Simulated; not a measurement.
Debugging a test of scalar relativity of GeH4N, SMILES [NH2][GeH2] (unnamed code's Python interface).

The script, `run_x2c.py`:
```python
"""Scalar relativity in GeH4N."""

import warnings

import dft as az
import numpy as np

warnings.simplefilter("ignore", az.DeckWarning)

geometry = (
    az.Crystal.molecule()
    .atom("N", [-0.2268, -1.0858, -0.0471])
    .atom("Ge", [-0.4526, 0.812, -0.0976])
    .atom("H", [0.6996, -1.2501, -0.2487])
    .atom("H", [-0.405, -1.3308, 0.9167])
    .atom("H", [-0.0726, 1.3318, -1.5243])
    .atom("H", [0.4994, 1.4589, 0.9548])
)

base = (
    geometry.calculation()
    .functional("B3LYP")
    .spin("collinear", total=1)
    .charge(0.5)
    .forces()
)
# a set contracted for a scalar-relativistic Hamiltonian goes with the relativistic run
sets = {"none": "cc-pVTZ", "scalar": "cc-pVTZ-DK"}
found = {kind: base.basis(gaussian=basis).pseudopotentials(relativity=kind).run().report for kind, basis in sets.items()}
for kind, each in found.items():
    dipole = 4.803205 * np.linalg.norm(each["charge_distribution"]["dipole_moment_e_ang"])
    print(f"{kind:7s} E = {each['free_energy_ev']:.4f} eV  dipole {dipole:.3f} D  largest force component {np.abs(each['forces_ev_ang']).max():.4f} eV/A")
print(f"relativity lowers the total energy by {found['none']['free_energy_ev'] - found['scalar']['free_energy_ev']:.3f} eV")
```

Output of `python run_x2c.py`:
```text
Traceback (most recent call last):
  File "run_x2c.py", line 29, in <module>
    found = {kind: base.basis(gaussian=basis).pseudopotentials(relativity=kind).run().report for kind, basis in sets.items()}
                   ~~~~~~~~~~~~~~~~~~~~~~~~~~~~~~~~~~~~~~~~~~~~~~~~~~~~~~~~~~~~~~~~^^
  ...
dft.RefusalError: invalid value for `total_charge`: a molecule in open space takes a whole number
```
(Library frames cut from the traceback.)

What is wrong, and how is it mended?

The fault: a molecule's charge must be whole. The change:

```diff
--- before
+++ after
@@ -23,3 +23,2 @@
     .spin("collinear", total=1)
-    .charge(0.5)
     .forces()
```

With that change:

```console
$ python run_x2c.py
none    E = -58075.2323 eV  dipole 1.154 D  largest force component 2.7729 eV/A
scalar  E = -58668.6145 eV  dipole 1.151 D  largest force component 2.7817 eV/A
relativity lowers the total energy by 593.382 eV
```

What to keep in mind:
- Total energies depend on the basis set; only differences at equal settings carry meaning.
- The geometry is a force-field or estimated start, not a minimum of this method. The basis set changes with the Hamiltonian (a set recontracted for scalar relativity), and most of the change in the total lies in the cores.
- The species is open-shell (spin multiplicity 2).
- b3lyp holds the VWN-RPA fit, as in Gaussian; the form of ORCA and Turbomole is b3lyp5.
- Timing: 14 s on 1 thread of Arm Neoverse V1, on a shared host, peak memory 0.35 GiB.
